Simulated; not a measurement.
# LiAu: a tetragonal deformation path

Program: an electronic-structure code. Level of theory: DFT r2SCAN, scalar-relativistic, plane waves, PAW. These are calculated values, not measurements.

## Step 1: The starting structure

Symmetry: Pm-3m, No. 221, cubic system. Conventional cell: a = 3.084 Å, b = 3.084 Å, c = 3.084 Å, α = 90.00°, β = 90.00°, γ = 90.00°. Li (site symmetry m-3m) is surrounded by 8 Au at 2.67 Å. Au (site symmetry m-3m) has 8 Li at 2.67 Å as nearest neighbours.

As a file:

```
CELL_PARAMETERS angstrom
3.08395 0.00000 0.00000
0.00000 3.08395 0.00000
0.00000 0.00000 3.08395
ATOMIC_POSITIONS crystal
Li 0.00000 0.00000 0.00000
Au 0.50000 0.50000 0.50000
```

Source of the structure: the Materials Project (structure only). Such an entry need not be the stable form.

## Step 2: Probe: one point on a coarse mesh

Contents of input.yaml:

```yaml
crystal:
  lattice:
    - [3.08394824, 0.0, 0.0]
    - [0.0, 3.08394824, 0.0]
    - [0.0, 0.0, 3.08394824]
  atoms:
    - { symbol: Li, position: [0.0, 0.0, 0.0] }
    - { symbol: Au, position: [0.5, 0.5, 0.5] }
basis:
  ecutwfc: 500
kpoints:
  mp_grid: { grid: [6, 6, 6] }
hamiltonian:
  xc: r2scan
scf:
  occupations: { method: gaussian, width: 0.1 }
output:
  forces: true
  stress: true
  eigenvalues: true
```

Q: Estimate wall time and peak memory on 1 thread of an Arm CPU, shared host.

About 1.8 s, with a peak of 0.32 GiB.
